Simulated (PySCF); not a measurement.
# H₉NOSi₃: core binding energies at several levels of theory, part 4 of 4

PySCF 2.14.0. Atoms count from 0. The steps go on from the part before.

## 8. Core-electron binding energies: SCAN, X2C

The job: settings as JSON, then the geometry in Å.

```
{"job": {"kind": "xps", "basis": "def2-TZVP"}, "charge": 0, "multiplicity": 1}
N     -1.336577    -1.857327     0.116144
Si    -0.461928    -0.534649    -0.614114
Si    -1.241437     1.644653    -0.152202
Si     1.732585    -0.590126     0.203146
O      2.200674     1.018910     0.205467
H     -1.323329    -1.926957     1.128767
H     -2.270217    -2.058373    -0.228725
H     -0.500029    -0.736379    -2.097755
H     -2.705946     1.758902    -0.458268
H     -1.063600     1.958885     1.301150
H     -0.514122     2.671043    -0.961166
H      2.669836    -1.432734    -0.608963
H      1.738698    -1.160592     1.594055
H      3.066837     1.230088     0.565479
```

Level: delta-SCF UKS SCAN, def2-TZVP on the ionised atom, pcseg-1 elsewhere, spin-free X2C.

Log:

```text
ground state, core basis on atom 0 (N), 144 functions
  cycle   1  E = -1005.42723655  |g| = 8.04e-01
  cycle   2  E = -1005.05109746  |g| = 1.56e+00
  cycle   3  E = -1005.55345273  |g| = 1.03e-01
  cycle   4  E = -1005.55532317  |g| = 6.48e-02
  cycle   5  E = -1005.55612564  |g| = 1.80e-02
  cycle   6  E = -1005.55621014  |g| = 2.76e-03
  cycle   7  E = -1005.55621315  |g| = 7.88e-04
  cycle   8  E = -1005.55621166  |g| = 1.63e-04
  E(ground) = -1005.65599174 Eh
hole in N 1s of atom 0
  cycle   1  E = -989.98361486  |g| = 1.80e+00
  cycle   2  E = -988.30981227  |g| = 2.22e+00
  cycle   3  E = -990.38062633  |g| = 7.73e-01
  cycle   4  E = -990.59333065  |g| = 4.47e-01
  cycle   5  E = -990.66209868  |g| = 1.30e-01
  cycle   6  E = -990.66979377  |g| = 2.61e-02
  cycle   7  E = -990.67021206  |g| = 5.44e-03
  cycle   8  E = -990.67023637  |g| = 1.85e-03
  cycle   9  E = -990.67024157  |g| = 9.08e-04
  cycle  10  E = -990.67024156  |g| = 2.76e-04
  E(ion) = -990.76856635 Eh   <S^2> = 0.7638   hole on atom = 1.000   binding energy = 405.107 eV
ground state, core basis on atom 1 (Si), 146 functions
  cycle   1  E = -1005.57119264  |g| = 4.19e-02
  cycle   2  E = -1005.57116649  |g| = 3.24e-02
  cycle   3  E = -1005.57132433  |g| = 1.08e-02
  cycle   4  E = -1005.57135731  |g| = 2.11e-03
  cycle   5  E = -1005.57135797  |g| = 6.60e-04
  cycle   6  E = -1005.57135883  |g| = 2.16e-04
  E(ground) = -1005.63120179 Eh
hole in Si 1s of atom 1
  cycle   1  E = -936.62670371  |g| = 2.95e+00
  cycle   2  E = -936.47291302  |g| = 1.81e+00
  cycle   3  E = -937.17357546  |g| = 7.19e-01
  cycle   4  E = -937.55969070  |g| = 1.89e-01
  cycle   5  E = -937.57314662  |g| = 1.26e-01
  cycle   6  E = -937.58128794  |g| = 1.12e-02
  cycle   7  E = -937.58133280  |g| = 5.79e-03
  cycle   8  E = -937.58134640  |g| = 2.97e-03
  cycle   9  E = -937.58135123  |g| = 9.34e-04
  cycle  10  E = -937.58135064  |g| = 3.00e-04
  E(ion) = -937.64886612 Eh   <S^2> = 0.7522   hole on atom = 1.000   binding energy = 1849.894 eV
hole in Si 2p of atom 1
  cycle   1  E = -1001.30224678  |g| = 1.19e+00
  cycle   2  E = -1000.98802204  |g| = 1.15e+00
  cycle   3  E = -1001.56500882  |g| = 3.07e-01
  cycle   4  E = -1001.62987297  |g| = 1.01e-01
  cycle   5  E = -1001.63249105  |g| = 7.05e-02
  cycle   6  E = -1001.63519405  |g| = 4.10e-03
  cycle   7  E = -1001.63519717  |g| = 3.15e-03
  cycle   8  E = -1001.63520157  |g| = 1.06e-03
  cycle   9  E = -1001.63520079  |g| = 2.88e-04
  E(ion) = -1001.70748924 Eh   <S^2> = 0.7515   hole on atom = 1.003   binding energy = 106.770 eV
  2p3/2 = 106.551 eV   2p1/2 = 107.161 eV
ground state, core basis on atom 2 (Si), 146 functions
  cycle   1  E = -1005.56546176  |g| = 4.15e-02
  cycle   2  E = -1005.56549216  |g| = 2.58e-02
  cycle   3  E = -1005.56559090  |g| = 9.54e-03
  cycle   4  E = -1005.56561656  |g| = 1.80e-03
  cycle   5  E = -1005.56561847  |g| = 4.45e-04
  E(ground) = -1005.62556303 Eh
hole in Si 1s of atom 2
  cycle   1  E = -936.63757599  |g| = 2.95e+00
  cycle   2  E = -936.39995103  |g| = 1.82e+00
  cycle   3  E = -937.06107897  |g| = 8.68e-01
  cycle   4  E = -937.54628186  |g| = 2.96e-01
  cycle   5  E = -937.57441963  |g| = 1.60e-01
  cycle   6  E = -937.58820465  |g| = 2.10e-02
  cycle   7  E = -937.58831948  |g| = 1.55e-02
  cycle   8  E = -937.58841352  |g| = 3.51e-03
  cycle   9  E = -937.58842084  |g| = 7.44e-04
  cycle  10  E = -937.58842085  |g| = 3.19e-04
  E(ion) = -937.65620417 Eh   <S^2> = 0.7523   hole on atom = 1.000   binding energy = 1849.540 eV
hole in Si 2p of atom 2
  cycle   1  E = -1001.31132431  |g| = 1.18e+00
  cycle   2  E = -1000.98033730  |g| = 1.13e+00
  cycle   3  E = -1001.51532366  |g| = 4.56e-01
  cycle   4  E = -1001.63048452  |g| = 1.53e-01
  cycle   5  E = -1001.63923825  |g| = 5.87e-02
  cycle   6  E = -1001.64137805  |g| = 1.40e-02
  cycle   7  E = -1001.64146381  |g| = 5.68e-03
  cycle   8  E = -1001.64147630  |g| = 1.68e-03
  cycle   9  E = -1001.64147682  |g| = 3.29e-04
  E(ion) = -1001.71386496 Eh   <S^2> = 0.7526   hole on atom = 1.003   binding energy = 106.443 eV
  2p3/2 = 106.248 eV   2p1/2 = 106.859 eV
ground state, core basis on atom 3 (Si), 146 functions
  cycle   1  E = -1005.57379941  |g| = 5.29e-02
  cycle   2  E = -1005.57380745  |g| = 4.47e-02
  cycle   3  E = -1005.57410482  |g| = 1.55e-02
  cycle   4  E = -1005.57415197  |g| = 2.91e-03
  cycle   5  E = -1005.57415468  |g| = 8.11e-04
  cycle   6  E = -1005.57415630  |g| = 3.58e-04
  E(ground) = -1005.63477462 Eh
hole in Si 1s of atom 3
  cycle   1  E = -936.61731915  |g| = 2.95e+00
  cycle   2  E = -935.12460272  |g| = 2.14e+00
  cycle   3  E = -933.96275550  |g| = 1.94e+00
  cycle   4  E = -937.33816837  |g| = 6.77e-01
  cycle   5  E = -937.48634364  |g| = 4.28e-01
  cycle   6  E = -937.55695771  |g| = 6.64e-02
  cycle   7  E = -937.55950730  |g| = 2.85e-02
  cycle   8  E = -937.55989548  |g| = 1.03e-02
  cycle   9  E = -937.55995512  |g| = 2.81e-03
  cycle  10  E = -937.55996106  |g| = 7.96e-04
  cycle  11  E = -937.55996016  |g| = 1.82e-04
  E(ion) = -937.62795745 Eh   <S^2> = 0.7520   hole on atom = 1.000   binding energy = 1850.560 eV
hole in Si 2p of atom 3
  cycle   1  E = -1001.29316720  |g| = 1.18e+00
  cycle   2  E = -999.75797682  |g| = 1.57e+00
  cycle   3  E = -1001.26524942  |g| = 7.73e-01
  cycle   4  E = -1001.59271326  |g| = 1.62e-01
  cycle   5  E = -1001.60618302  |g| = 1.38e-01
  cycle   6  E = -1001.61483931  |g| = 5.11e-02
  cycle   7  E = -1001.61582824  |g| = 1.46e-02
  cycle   8  E = -1001.61592965  |g| = 3.12e-03
  cycle   9  E = -1001.61593453  |g| = 8.65e-04
  cycle  10  E = -1001.61593713  |g| = 2.82e-04
  E(ion) = -1001.68846089 Eh   <S^2> = 0.7512   hole on atom = 1.003   binding energy = 107.385 eV
  2p3/2 = 107.140 eV   2p1/2 = 107.753 eV
ground state, core basis on atom 4 (O), 144 functions
  cycle   1  E = -1005.57132978  |g| = 4.99e-02
  cycle   2  E = -1005.57025521  |g| = 9.12e-02
  cycle   3  E = -1005.57176866  |g| = 6.89e-03
  cycle   4  E = -1005.57178164  |g| = 2.20e-03
  cycle   5  E = -1005.57178247  |g| = 7.15e-04
  cycle   6  E = -1005.57178294  |g| = 2.02e-04
  E(ground) = -1005.67117238 Eh
hole in O 1s of atom 4
  cycle   1  E = -984.96741260  |g| = 2.13e+00
  cycle   2  E = -982.72661112  |g| = 2.35e+00
  cycle   3  E = -985.15919307  |g| = 1.07e+00
  cycle   4  E = -985.69628236  |g| = 3.69e-01
  cycle   5  E = -985.74681674  |g| = 1.56e-01
  cycle   6  E = -985.75758626  |g| = 3.82e-02
  cycle   7  E = -985.75862835  |g| = 7.84e-03
  cycle   8  E = -985.75867267  |g| = 1.60e-03
  cycle   9  E = -985.75867574  |g| = 7.13e-04
  cycle  10  E = -985.75867618  |g| = 2.09e-04
  E(ion) = -985.85936697 Eh   <S^2> = 0.7609   hole on atom = 1.000   binding energy = 539.107 eV
```

Wall time 51 s (1 thread of Arm Neoverse V1, shared host); peak memory 0.5 GiB.

Binding energies by hole, beside the orbital energy of the ground state; the difference holds orbital relaxation and, for a density functional, its self-interaction error:

| hole | stands for | environment | ΔSCF (eV; 2p as the shell's mean) | −ε (eV) | ⟨S²⟩ |
| --- | --- | --- | --- | --- | --- |
| N1s on N0 | N0 | nitrogen bonded to Si, 2 H | 405.11 | 385.6 | 0.764 |
| Si1s on Si1 | Si1 | silicon bonded to N, 2 Si, H | 1849.89 | 1794.3 | 0.752 |
| Si2p on Si1 | Si1 | silicon bonded to N, 2 Si, H | 106.75 | 96.2 | 0.752 |
| Si1s on Si2 | Si2 | silicon bonded to Si, 3 H | 1849.54 | 1793.8 | 0.752 |
| Si2p on Si2 | Si2 | silicon bonded to Si, 3 H | 106.45 | 95.8 | 0.753 |
| Si1s on Si3 | Si3 | silicon bonded to O, Si, 2 H | 1850.56 | 1794.6 | 0.752 |
| Si2p on Si3 | Si3 | silicon bonded to O, Si, 2 H | 107.34 | 96.5 | 0.751 |
| O1s on O4 | O4 | oxygen bonded to Si, H | 539.11 | 516.6 | 0.761 |

With the spin-orbit splitting: Si1 2p3/2 106.55, 2p1/2 107.16 eV; Si2 2p3/2 106.25, 2p1/2 106.86 eV; Si3 2p3/2 107.14, 2p1/2 107.75 eV. The table gives each 2p level as the mean over the whole 2p shell (two parts 2p3/2, one part 2p1/2), which differs a little from the single hole in the log.

## 9. X-ray photoelectron lines: SCAN, non-relativistic

Same as in step 8 but for these lines:

```diff
@@ -1,2 +1,2 @@
-{"job": {"kind": "xps", "basis": "def2-TZVP"}, "charge": 0, "multiplicity": 1}
+{"job": {"kind": "xps", "x2c": false}, "charge": 0, "multiplicity": 1}
 N     -1.336577    -1.857327     0.116144
```

Method: delta-SCF UKS SCAN, pcX-2 on the ionised atom, pcseg-1 elsewhere, non-relativistic.

Log:

```text
ground state, core basis on atom 0 (N), 158 functions
  cycle   1  E = -1003.70024439  |g| = 8.01e-01
  cycle   2  E = -1003.33106233  |g| = 1.55e+00
  cycle   3  E = -1003.82487527  |g| = 1.01e-01
  cycle   4  E = -1003.82665719  |g| = 6.37e-02
  cycle   5  E = -1003.82741051  |g| = 1.85e-02
  cycle   6  E = -1003.82749208  |g| = 3.38e-03
  cycle   7  E = -1003.82749676  |g| = 9.34e-04
  cycle   8  E = -1003.82749490  |g| = 1.48e-04
  E(ground) = -1003.92710890 Eh
hole in N 1s of atom 0
  cycle   1  E = -988.26136281  |g| = 1.85e+00
  cycle   2  E = -986.55990135  |g| = 2.40e+00
  cycle   3  E = -988.72168633  |g| = 7.21e-01
  cycle   4  E = -988.87738020  |g| = 4.87e-01
  cycle   5  E = -988.96214409  |g| = 1.19e-01
  cycle   6  E = -988.96872415  |g| = 2.58e-02
  cycle   7  E = -988.96916455  |g| = 5.47e-03
  cycle   8  E = -988.96918719  |g| = 1.80e-03
  cycle   9  E = -988.96919096  |g| = 9.27e-04
  cycle  10  E = -988.96919023  |g| = 2.84e-04
  E(ion) = -989.06745240 Eh   <S^2> = 0.7648   hole on atom = 1.000   binding energy = 404.352 eV
ground state, core basis on atom 1 (Si), 169 functions
  cycle   1  E = -1003.85201151  |g| = 2.64e-02
  cycle   2  E = -1003.85194587  |g| = 2.35e-02
  cycle   3  E = -1003.85204792  |g| = 1.17e-02
  cycle   4  E = -1003.85207954  |g| = 2.24e-03
  cycle   5  E = -1003.85208066  |g| = 6.15e-04
  cycle   6  E = -1003.85208043  |g| = 2.03e-04
  E(ground) = -1003.91278064 Eh
hole in Si 1s of atom 1
  cycle   1  E = -935.09469011  |g| = 4.32e+00
  cycle   2  E = -934.98946899  |g| = 2.21e+00
  cycle   3  E = -935.63054976  |g| = 8.63e-01
  cycle   4  E = -936.10858820  |g| = 3.04e-01
  cycle   5  E = -936.15453746  |g| = 1.37e-01
  cycle   6  E = -936.16270728  |g| = 4.45e-02
  cycle   7  E = -936.16363116  |g| = 7.30e-03
  cycle   8  E = -936.16364741  |g| = 5.46e-03
  cycle   9  E = -936.16365876  |g| = 1.70e-03
  cycle  10  E = -936.16366155  |g| = 3.56e-04
  E(ion) = -936.23094496 Eh   <S^2> = 0.7524   hole on atom = 1.000   binding energy = 1841.717 eV
hole in Si 2p of atom 1
  cycle   1  E = -999.58615832  |g| = 1.23e+00
  cycle   2  E = -999.29394519  |g| = 1.21e+00
  cycle   3  E = -999.86654908  |g| = 2.86e-01
  cycle   4  E = -999.91842067  |g| = 1.07e-01
  cycle   5  E = -999.92177861  |g| = 6.98e-02
  cycle   6  E = -999.92435502  |g| = 4.43e-03
  cycle   7  E = -999.92435884  |g| = 3.74e-03
  cycle   8  E = -999.92436285  |g| = 1.23e-03
  cycle   9  E = -999.92436597  |g| = 3.73e-04
  E(ion) = -999.99651668 Eh   <S^2> = 0.7517   hole on atom = 1.002   binding energy = 106.567 eV
  2p3/2 = 106.347 eV   2p1/2 = 106.964 eV
ground state, core basis on atom 2 (Si), 169 functions
  cycle   1  E = -1003.84708507  |g| = 2.60e-02
  cycle   2  E = -1003.84708774  |g| = 1.62e-02
  cycle   3  E = -1003.84714356  |g| = 1.01e-02
  cycle   4  E = -1003.84716962  |g| = 2.78e-03
  cycle   5  E = -1003.84716942  |g| = 4.75e-04
  E(ground) = -1003.90800076 Eh
hole in Si 1s of atom 2
  cycle   1  E = -935.10712777  |g| = 4.32e+00
  cycle   2  E = -934.98003309  |g| = 2.20e+00
  cycle   3  E = -935.55787603  |g| = 9.65e-01
  cycle   4  E = -936.05771803  |g| = 4.68e-01
  cycle   5  E = -936.15159325  |g| = 2.03e-01
  cycle   6  E = -936.17208428  |g| = 3.27e-02
  cycle   7  E = -936.17262564  |g| = 1.60e-02
  cycle   8  E = -936.17271366  |g| = 7.34e-03
  cycle   9  E = -936.17273341  |g| = 1.67e-03
  cycle  10  E = -936.17273630  |g| = 3.29e-04
  E(ion) = -936.24027682 Eh   <S^2> = 0.7526   hole on atom = 1.000   binding energy = 1841.333 eV
hole in Si 2p of atom 2
  cycle   1  E = -999.59716950  |g| = 1.23e+00
  cycle   2  E = -999.31758106  |g| = 1.18e+00
  cycle   3  E = -999.83061404  |g| = 4.16e-01
  cycle   4  E = -999.92000676  |g| = 1.63e-01
  cycle   5  E = -999.93034317  |g| = 5.61e-02
  cycle   6  E = -999.93226104  |g| = 1.25e-02
  cycle   7  E = -999.93231074  |g| = 7.78e-03
  cycle   8  E = -999.93233270  |g| = 1.86e-03
  cycle   9  E = -999.93233495  |g| = 3.03e-04
  E(ion) = -1000.00445915 Eh   <S^2> = 0.7529   hole on atom = 1.002   binding energy = 106.221 eV
  2p3/2 = 106.024 eV   2p1/2 = 106.640 eV
ground state, core basis on atom 3 (Si), 169 functions
  cycle   1  E = -1003.85465178  |g| = 3.39e-02
  cycle   2  E = -1003.85469434  |g| = 2.30e-02
  cycle   3  E = -1003.85481863  |g| = 7.54e-03
  cycle   4  E = -1003.85482989  |g| = 4.73e-03
  cycle   5  E = -1003.85483690  |g| = 6.10e-04
  cycle   6  E = -1003.85483791  |g| = 1.91e-04
  E(ground) = -1003.91632946 Eh
hole in Si 1s of atom 3
  cycle   1  E = -935.08600500  |g| = 4.32e+00
  cycle   2  E = -933.61832389  |g| = 2.51e+00
  cycle   3  E = -931.76873618  |g| = 2.18e+00
  cycle   4  E = -935.85899188  |g| = 7.98e-01
  cycle   5  E = -936.04813298  |g| = 4.85e-01
  cycle   6  E = -936.13929879  |g| = 8.48e-02
  cycle   7  E = -936.14246863  |g| = 3.65e-02
  cycle   8  E = -936.14304811  |g| = 1.32e-02
  cycle   9  E = -936.14314504  |g| = 3.14e-03
  cycle  10  E = -936.14315115  |g| = 8.60e-04
  cycle  11  E = -936.14315156  |g| = 1.90e-04
  E(ion) = -936.21089331 Eh   <S^2> = 0.7523   hole on atom = 1.000   binding energy = 1842.359 eV
hole in Si 2p of atom 3
  cycle   1  E = -999.57801608  |g| = 1.23e+00
  cycle   2  E = -998.06258648  |g| = 1.63e+00
  cycle   3  E = -999.56272294  |g| = 7.69e-01
  cycle   4  E = -999.88492503  |g| = 1.59e-01
  cycle   5  E = -999.89607444  |g| = 1.39e-01
  cycle   6  E = -999.90474828  |g| = 5.00e-02
  cycle   7  E = -999.90566107  |g| = 1.58e-02
  cycle   8  E = -999.90576989  |g| = 3.66e-03
  cycle   9  E = -999.90578212  |g| = 9.99e-04
  cycle  10  E = -999.90577971  |g| = 3.10e-04
  E(ion) = -999.97802484 Eh   <S^2> = 0.7514   hole on atom = 1.002   binding energy = 107.167 eV
  2p3/2 = 106.924 eV   2p1/2 = 107.542 eV
ground state, core basis on atom 4 (O), 158 functions
  cycle   1  E = -1003.84302279  |g| = 6.12e-02
  cycle   2  E = -1003.84248001  |g| = 6.66e-02
  cycle   3  E = -1003.84317491  |g| = 2.80e-02
  cycle   4  E = -1003.84329912  |g| = 4.43e-03
  cycle   5  E = -1003.84330831  |g| = 6.74e-04
  cycle   6  E = -1003.84330766  |g| = 2.25e-04
  E(ground) = -1003.94267898 Eh
hole in O 1s of atom 4
  cycle   1  E = -983.25269990  |g| = 2.21e+00
  cycle   2  E = -980.96197582  |g| = 2.59e+00
  cycle   3  E = -983.54613976  |g| = 9.98e-01
  cycle   4  E = -983.99097937  |g| = 4.13e-01
  cycle   5  E = -984.05835623  |g| = 1.47e-01
  cycle   6  E = -984.06791454  |g| = 3.95e-02
  cycle   7  E = -984.06907399  |g| = 7.52e-03
  cycle   8  E = -984.06911090  |g| = 1.50e-03
  cycle   9  E = -984.06911292  |g| = 7.01e-04
  cycle  10  E = -984.06911233  |g| = 2.17e-04
  E(ion) = -984.16931634 Eh   <S^2> = 0.7618   hole on atom = 1.000   binding energy = 538.061 eV
```

Wall time 54 s (1 thread of Arm Neoverse V1, shared host); peak memory 0.67 GiB.

The holes in one table. −ε is the ground-state orbital energy:

| hole | stands for | environment | ΔSCF (eV; 2p as the shell's mean) | −ε (eV) | ⟨S²⟩ |
| --- | --- | --- | --- | --- | --- |
| N1s on N0 | N0 | nitrogen bonded to Si, 2 H | 404.35 | 385.5 | 0.765 |
| Si1s on Si1 | Si1 | silicon bonded to N, 2 Si, H | 1841.72 | 1789.2 | 0.752 |
| Si2p on Si1 | Si1 | silicon bonded to N, 2 Si, H | 106.55 | 96.2 | 0.752 |
| Si1s on Si2 | Si2 | silicon bonded to Si, 3 H | 1841.33 | 1788.7 | 0.753 |
| Si2p on Si2 | Si2 | silicon bonded to Si, 3 H | 106.23 | 95.8 | 0.753 |
| Si1s on Si3 | Si3 | silicon bonded to O, Si, 2 H | 1842.36 | 1789.5 | 0.752 |
| Si2p on Si3 | Si3 | silicon bonded to O, Si, 2 H | 107.13 | 96.5 | 0.751 |
| O1s on O4 | O4 | oxygen bonded to Si, H | 538.06 | 516.4 | 0.762 |

With the spin-orbit splitting: Si1 2p3/2 106.35, 2p1/2 106.96 eV; Si2 2p3/2 106.02, 2p1/2 106.64 eV; Si3 2p3/2 106.92, 2p1/2 107.54 eV. The table gives each 2p level as the mean over the whole 2p shell (two parts 2p3/2, one part 2p1/2), which differs a little from the single hole in the log.

## 10. Outcome

What follows sums up all 4 parts.

```
                                           quantity                                     value
                  Si1s binding energies, SCAN/pcX-2  Si3 1846.71, Si1 1846.07, Si2 1845.68 eV
                  Si2p binding energies, SCAN/pcX-2     Si3 107.09, Si1 106.51, Si2 106.18 eV
                   N1s binding energies, SCAN/pcX-2                              N0 404.56 eV
                   O1s binding energies, SCAN/pcX-2                              O4 538.44 eV
                 Si1s binding energies, B3LYP/pcX-2  Si3 1845.36, Si1 1844.67, Si2 1844.30 eV
                 Si2p binding energies, B3LYP/pcX-2     Si3 107.07, Si1 106.43, Si2 106.13 eV
                  N1s binding energies, B3LYP/pcX-2                              N0 404.47 eV
                  O1s binding energies, B3LYP/pcX-2                              O4 538.23 eV
                  Si1s binding energies, PBE0/pcX-2  Si3 1844.54, Si1 1843.91, Si2 1843.49 eV
                  Si2p binding energies, PBE0/pcX-2     Si3 106.76, Si1 106.17, Si2 105.86 eV
                   N1s binding energies, PBE0/pcX-2                              N0 404.00 eV
                   O1s binding energies, PBE0/pcX-2                              O4 537.70 eV
                   Si1s binding energies, PBE/pcX-2  Si3 1843.34, Si1 1842.75, Si2 1842.35 eV
                   Si2p binding energies, PBE/pcX-2     Si3 106.39, Si1 105.83, Si2 105.53 eV
                    N1s binding energies, PBE/pcX-2                              N0 403.67 eV
                    O1s binding energies, PBE/pcX-2                              O4 537.41 eV
                    Si1s binding energies, HF/pcX-2  Si3 1847.69, Si1 1846.89, Si2 1846.56 eV
                    Si2p binding energies, HF/pcX-2     Si3 106.62, Si1 105.91, Si2 105.65 eV
                     N1s binding energies, HF/pcX-2                              N0 404.16 eV
                     O1s binding energies, HF/pcX-2                              O4 537.84 eV
                  Si1s binding energies, SCAN/pcX-1  Si3 1846.80, Si1 1846.13, Si2 1845.71 eV
                  Si2p binding energies, SCAN/pcX-1     Si3 107.28, Si1 106.68, Si2 106.29 eV
                   N1s binding energies, SCAN/pcX-1                              N0 404.57 eV
                   O1s binding energies, SCAN/pcX-1                              O4 538.54 eV
              Si1s binding energies, SCAN/def2-TZVP  Si3 1850.56, Si1 1849.89, Si2 1849.54 eV
              Si2p binding energies, SCAN/def2-TZVP     Si3 107.34, Si1 106.75, Si2 106.45 eV
               N1s binding energies, SCAN/def2-TZVP                              N0 405.11 eV
               O1s binding energies, SCAN/def2-TZVP                              O4 539.11 eV
Si1s binding energies, SCAN/pcX-2, non-relativistic  Si3 1842.36, Si1 1841.72, Si2 1841.33 eV
Si2p binding energies, SCAN/pcX-2, non-relativistic     Si3 107.13, Si1 106.55, Si2 106.23 eV
 N1s binding energies, SCAN/pcX-2, non-relativistic                              N0 404.35 eV
 O1s binding energies, SCAN/pcX-2, non-relativistic                              O4 538.06 eV
```

In words: Single values in the summary come from the first sound run of each kind (SCAN/pcX-2), which need not be the best level. At SCAN/pcX-2: Si3 (silicon bonded to O, Si, 2 H) binds its Si1s electron 1.03 eV more tightly than Si2 (silicon bonded to Si, 3 H). At SCAN/pcX-2: Si3 (silicon bonded to O, Si, 2 H) binds its Si2p electron 0.90 eV more tightly than Si2 (silicon bonded to Si, 3 H). At HF/pcX-2: Si3 (silicon bonded to O, Si, 2 H) binds its Si2p electron 0.97 eV more tightly than Si2 (silicon bonded to Si, 3 H). At SCAN/pcX-1: The Si1s levels kept as sound span 1.09 eV, from Si2 (silicon bonded to Si, 3 H) up to Si3 (silicon bonded to O, Si, 2 H). At SCAN/pcX-1: Si3 (silicon bonded to O, Si, 2 H) binds its Si2p electron 0.99 eV more tightly than Si2 (silicon bonded to Si, 3 H). At SCAN/def2-TZVP: The Si1s levels kept as sound span 1.02 eV, from Si2 (silicon bonded to Si, 3 H) up to Si3 (silicon bonded to O, Si, 2 H). At SCAN/def2-TZVP: The Si2p levels kept as sound span 0.89 eV, from Si2 (silicon bonded to Si, 3 H) up to Si3 (silicon bonded to O, Si, 2 H). At SCAN/pcX-2, non-relativistic: The Si1s levels kept as sound span 1.03 eV, from Si2 (silicon bonded to Si, 3 H) up to Si3 (silicon bonded to O, Si, 2 H).
